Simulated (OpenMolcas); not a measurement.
# A workflow on SnSiH4ClF (SMILES [F][SnH]([SiH3])[Cl]), part 2 of 3

OpenMolcas 26.06. Earlier steps stand in the parts before.

### Step 5. An energy scan at SC-NEVPT2(2,2)/ANO-R1 (sfX2C, RICD fitting, pt2 variant SC-NEVPT2) (run 4)

step4.inp

```
>>> COPY $CurrDir/step2.RasOrb $Project.RasOrb
>>> ForEach K in (1, 2, 3, 4, 5, 6, 7, 8, 9)

&GATEWAY
 Coord=$CurrDir/point$K.xyz
 Basis=ANO-R1
 Group=NoSym
 RICD

&SEWARD

&RASSCF
 FileOrb=$Project.RasOrb
 Spin=1
 Nactel=2 0 0
 Inactive=46
 Ras2=2
 OrbListing=Nothing

&CASPT2
 SC-NEVPT2
 Frozen=29
>>> EndDo
```

Command:

```console
export MOLCAS_MEM=1860
pymolcas step4.inp > step4.log
```

Output:

```text
--- Start Module: gateway ---

                                              &GATEWAY

                       available to each process: 1.9 GB of memory, 1 thread

++    Symmetry information:
      ---------------------

                    Character Table for C1

                             E
                    a        1  x, y, xy, Rz, z, xz, Ry, yz, Rx, I
--

++    Basis set information:
      ----------------------

      Basis set label: F.ANO-R...3S2P1D.

      Electronic valence basis set:
      ------------------
      Associated Effective Charge   9.000000 au
      Associated Actual Charge      9.000000 au
      Nuclear Model: Finite nucleus - Gaussian distribution
        Gaussian exponent, Xi/bohr**(-2):  5.35469E+08

      Shell  nPrim  nBasis  Cartesian Spherical Contaminant
         s      13       3        X
         p       8       2        X
         d       4       1                 X

      Basis set label: SN.ANO-R...6S5P3D1F.

      Electronic valence basis set:
      ------------------
      Associated Effective Charge  50.000000 au
      Associated Actual Charge     50.000000 au
      Nuclear Model: Finite nucleus - Gaussian distribution
        Gaussian exponent, Xi/bohr**(-2):  1.90677E+08

      Shell  nPrim  nBasis  Cartesian Spherical Contaminant
         s      23       6        X
         p      18       5        X
         d      12       3                 X
         f       6       1                 X

      Basis set label: SI.ANO-R...4S3P1D.

      Electronic valence basis set:
      ------------------
      Associated Effective Charge  14.000000 au
      Associated Actual Charge     14.000000 au
      Nuclear Model: Finite nucleus - Gaussian distribution
        Gaussian exponent, Xi/bohr**(-2):  4.34677E+08

      Shell  nPrim  nBasis  Cartesian Spherical Contaminant
         s      16       4        X
         p      11       3        X
         d       7       1                 X

      Basis set label: CL.ANO-R...4S3P1D.

      Electronic valence basis set:
      ------------------
      Associated Effective Charge  17.000000 au
      Associated Actual Charge     17.000000 au
      Nuclear Model: Finite nucleus - Gaussian distribution
        Gaussian exponent, Xi/bohr**(-2):  3.84638E+08

      Shell  nPrim  nBasis  Cartesian Spherical Contaminant
         s      17       4        X
         p      11       3        X
         d       7       1                 X

      Basis set label: H.ANO-R...2S1P.

      Electronic valence basis set:
      ------------------
      Associated Effective Charge   1.000000 au
      Associated Actual Charge      1.000000 au
      Nuclear Model: Finite nucleus - Gaussian distribution
        Gaussian exponent, Xi/bohr**(-2):  2.12482E+09

      Shell  nPrim  nBasis  Cartesian Spherical Contaminant
         s       7       2        X
         p       4       1        X
--

++    Molecular structure info:
      -------------------------

                    ************************************************
                    **** Cartesian Coordinates / bohr, angstrom ****
                    ************************************************

     Center  Label                x              y              z                     x              y              z
        1      F1              -3.851351       2.006581       0.442014             -2.038047       1.061837       0.233904
        2      SN2             -0.689272       1.130882      -1.117765             -0.364747       0.598437      -0.591496
        3      SI3              1.459624      -1.343028       1.754800              0.772400      -0.710700       0.928600
[... 4 lines of this table left out ...]
        8      H8              -0.198232      -3.503552       2.401653             -0.104900      -1.854000       1.270900

                    ***************************************
                    *    InterNuclear Distances / bohr    *
                    ***************************************

               1 F1            2 SN2           3 SI3           4 CL4           5 H5            6 H6
    1 F1       0.000000
    2 SN2      3.632975        0.000000
    3 SI3      6.414807        4.357708        0.000000
    4 CL4      6.345168        4.396318        7.101890        0.000000
    5 H5       5.416460        3.218089        6.740702        6.151103        0.000000
    6 H6       7.121667        5.889686        2.803165        9.524903        7.538822        0.000000
    7 H7       8.765803        5.862903        2.802815        7.653933        7.589545        4.605278
    8 H8       6.895435        5.839983        2.799066        7.432809        8.815066        4.621334

               7 H7            8 H8
    7 H7       0.000000
    8 H8       4.617878        0.000000

                    *******************************************
                    *    InterNuclear Distances / angstrom    *
                    *******************************************

               1 F1            2 SN2           3 SI3           4 CL4           5 H5            6 H6
    1 F1       0.000000
    2 SN2      1.922487        0.000000
    3 SI3      3.394570        2.306000        0.000000
    4 CL4      3.357718        2.326431        3.758158        0.000000
    5 H5       2.866267        1.702939        3.567026        3.255024        0.000000
    6 H6       3.768624        3.116687        1.483371        5.040362        3.989373        0.000000
    7 H7       4.638663        3.102515        1.483186        4.050287        4.016214        2.437008
    8 H8       3.648907        3.090386        1.481202        3.933273        4.664732        2.445505

[... 140 lines left out ...]
                                         RASSCF iterations: Energy and convergence statistics
[... 23 lines left out ...]
      conf/sym  11     Coeff  Weight
[... 24 lines left out ...]
      Final state energy(ies):
[... 114 lines left out ...]
      Spin density orbitals for root   1 are written to the SPDORB.1 file
[... 93 lines left out ...]
      Reference energy:       -7026.2384043977
[... 16 lines left out ...]
      Total energy:           -7027.0780193189
[... 312 lines left out ...]
      Convergence after 12 iterations
[... 16 lines left out ...]
      Natural orbitals and occupation numbers for root  1
[... 23 lines left out ...]
::    RASSCF root number  1 Total energy:  -7026.26049877
[... 123 lines left out ...]
 ###    WARNING: User changed nr of frozen orbitals.                         ###
[... 84 lines left out ...]
      Total energy:           -7027.0942254644
[... 15 lines left out ...]
      Reference weight:           0.81211
[... 318 lines left out ...]
      Note: transformation to natural orbitals
[... 12 lines left out ...]
      *                                                    Final results                                                     *
[... 20 lines left out ...]
      Von Neumann Entropy (Root   1) =  0.12475
[... 168 lines left out ...]
      Imaginary shift                            0.00
[... 40 lines left out ...]
      Reference weight:           0.81199
[... 27 lines left out ...]
::    SC-NEVPT2 Root  1     Total energy:  -7027.08659355
[... 307 lines left out ...]
      printout of CI-coefficients larger than  0.05 for root  1
[... 12 lines left out ...]
++    Final optimization conditions:
[... 46 lines left out ...]
      Dipole Moment (debye):
[... 157 lines left out ...]
 Compute H0 matrices for state    1
[... 29 lines left out ...]
  FINAL SC-NEVPT2 RESULT:
[... 237 lines left out ...]
      Nuclear repulsion energy =  543.79649167
[... 91 lines left out ...]
      energy=   -7026.202385
[... 15 lines left out ...]
      RASSCF energy for state  1                  -7026.20238540
[... 123 lines left out ...]
      Natural orbitals for root   1 are written to the RASORB.1 file
[... 92 lines left out ...]
  FINAL PC-NEVPT2 RESULT:
[... 15 lines left out ...]
      Reference energy:       -7026.2023853966
[... 304 lines left out ...]
                                         RASSCF iterations: Energy and convergence statistics
[... 23 lines left out ...]
      conf/sym  11     Coeff  Weight
[... 24 lines left out ...]
      Final state energy(ies):
[... 114 lines left out ...]
      Spin density orbitals for root   1 are written to the SPDORB.1 file
[... 93 lines left out ...]
      Reference energy:       -7026.1800414854
[... 16 lines left out ...]
      Total energy:           -7027.0028725448
[... 312 lines left out ...]
      Convergence after  9 iterations
[... 16 lines left out ...]
      Natural orbitals and occupation numbers for root  1
[... 23 lines left out ...]
::    RASSCF root number  1 Total energy:  -7026.17188735
[... 123 lines left out ...]
 ###    WARNING: User changed nr of frozen orbitals.                         ###
[... 84 lines left out ...]
      Total energy:           -7026.9939326302
[... 15 lines left out ...]
      Reference weight:           0.81189
[... 318 lines left out ...]
      Note: transformation to natural orbitals
[... 12 lines left out ...]
      *                                                    Final results                                                     *
[... 20 lines left out ...]
      Von Neumann Entropy (Root   1) =  0.99669
[... 167 lines left out ...]
      Imaginary shift                            0.00
[... 40 lines left out ...]
      Reference weight:           0.81201
[... 27 lines left out ...]
::    SC-NEVPT2 Root  1     Total energy:  -7026.99178138
[... 307 lines left out ...]
      printout of CI-coefficients larger than  0.05 for root  1
[... 12 lines left out ...]
++    Final optimization conditions:
[... 46 lines left out ...]
      Dipole Moment (debye):
[... 61 lines left out ...]
      NBO located      1.000 non-bonded electrons on atom SN2
      NBO located      1.000 non-bonded electrons on atom SN2
      NBO located      0.981 non-bonded electrons on atom SI3
      NBO located      0.999 non-bonded electrons on atom SI3
      NBO located      1.000 non-bonded electrons on atom SI3
      NBO located      1.000 non-bonded electrons on atom SI3
      NBO located      0.991 non-bonded electrons on atom SI3
      NBO located      0.999 non-bonded electrons on atom CL4
      NBO located      1.000 non-bonded electrons on atom CL4
      NBO located      1.000 non-bonded electrons on atom CL4
      NBO located      1.000 non-bonded electrons on atom CL4
      NBO located      1.000 non-bonded electrons on atom CL4
      The remaining   11.787 electrons are to be considered as diffuse
--

--

      Average orbitals are written to the RASORB file
      Natural orbitals for root   1 are written to the RASORB.1 file
      Spin density orbitals for root   1 are written to the SPDORB.1 file

--- Stop Module: rasscf /rc=_RC_ALL_IS_WELL_ ---
--- Module rasscf spent 5 seconds ---

--- Start Module: caspt2 ---

                                              &CASPT2

                       available to each process: 1.9 GB of memory, 1 thread

 ###############################################################################
 ###    WARNING: User changed nr of frozen orbitals.                         ###
 ###############################################################################

++    Wave function specifications:
      -----------------------------

      Number of closed shell electrons          34
      Number of electrons in active shells       2
      Max number of holes in RAS1 space          0
      Max number of electrons in RAS3 space      0
      Number of inactive orbitals               17
      Number of active orbitals                  2
      Number of secondary orbitals              65
      Spin quantum number                      0.0
      State symmetry                             1
      Number of CSFs                             3
      Number of CASSCF root(s) available         1
      NEVPT2 state passed to geometry opt.       1
      A file JOBMIX will be created
      This is a CASSCF or RASSCF reference function
--

++    Orbital specifications:
      -----------------------

      Symmetry species                           1
                                                 a
      Frozen orbitals                           29
      Inactive orbitals                         17
      Active orbitals                            2
      Secondary orbitals                        65
      Deleted orbitals                           0
      Number of basis functions                113
--

++    NEVPT2 specifications:
      ----------------------

      Type of calculation                        SS-NEVPT2
      Internal contraction for energies          partially and strongly contracted
                                                 (PC-NEVPT2 and SC-NEVPT2)
      Denominator threshold for SC-NEVPT2        1.00E-09
      Fock operator                              state-specific
      0th-order Hamiltonian                      DYALL
      IPEA shift                                 0.00
      Real shift                                 0.00
      Imaginary shift                            0.00
      The input orbitals will be transformed to quasi-canonical
--

--------------------------------------------------------------------------------
 Estimated memory requirements:
  POLY3 :                   250070
  RHS:                      934594
  SIGMA :                   906370
  PRPCTL:                        0
 Available workspace:    232484478

++ NEVPT2 computation for group   1

********************************************************************************
 Multi-State initialization phase begins for group   1
--------------------------------------------------------------------------------
********************************************************************************
 Compute H0 matrices for state    1
--------------------------------------------------------------------------------
--------------------------------------------------------------------------------
 H0 matrices have been computed.

********************************************************************************
  NEVPT2 EQUATION SOLUTION
--------------------------------------------------------------------------------

  Total nr of NEVPT2 parameters:
   Before reduction:      810891
   After  reduction:      799167

 Variance of |WF0>:       3.8054230189
-----------------------------------------------------------------------------------------------------------------------------

  FINAL PC-NEVPT2 RESULT:

      Reference energy:       -7026.1698140251
      E2 (Non-variational):      -0.8215749647
      E2 (Variational):          -0.8215749647
      Total energy:           -7026.9913889898
      Residual norm:              0.0000000000
      Reference weight:           0.81206

      Contributions to the PC-NEVPT2 correlation energy
      Active & Virtual Only:         -0.0000033316
      One Inactive Excited:          -0.0528978399
      Two Inactive Excited:          -0.7686737931

  FINAL SC-NEVPT2 RESULT:

      Reference energy:       -7026.1698140251
      E2 (Non-variational):      -0.8215750701
      E2 (Variational):          -0.8215750701
      Total energy:           -7026.9913890952
      Residual norm:              0.0000000000
      Reference weight:           0.81206

      Contributions to the SC-NEVPT2 correlation energy
      Active & Virtual only:         -0.0000033904
      One Inactive Excited:          -0.0528978895
      Two Inactive Excited:          -0.7686737901

   (Skip denominator check etc. with SC-NEVPT2 wavefunction)

   (Skipping property calculation,
    use PROP keyword to activate)
--

  Total SC-NEVPT2 energies:
::    SC-NEVPT2 Root  1     Total energy:  -7026.99138910

  A NEW JOBIPH FILE NAMED 'JOBMIX' IS PREPARED.
********************************************************************************
--- Stop Module: caspt2 /rc=_RC_ALL_IS_WELL_ ---
--- Module caspt2 spent 1 second ---

>>> END FOREACH

.##################.
.# Happy landing! #.
.##################.

    Timing: Wall=173.96 User=162.99 System=10.79
```

It took 2.9 min on 1 thread of Arm Neoverse V2, shared host; peak memory 0.27 GiB.

The scan, from its lowest point:

```csv
Si3–Sn2 (Å),energy (kJ/mol)
2.306,42.5
2.562,0.0
2.818,19.9
3.203,88.6
3.715,177.1
4.356,239.8
5.124,263.3
6.149,268.9
7.687,269.9
```

(Part 2 of 3 ends here.)
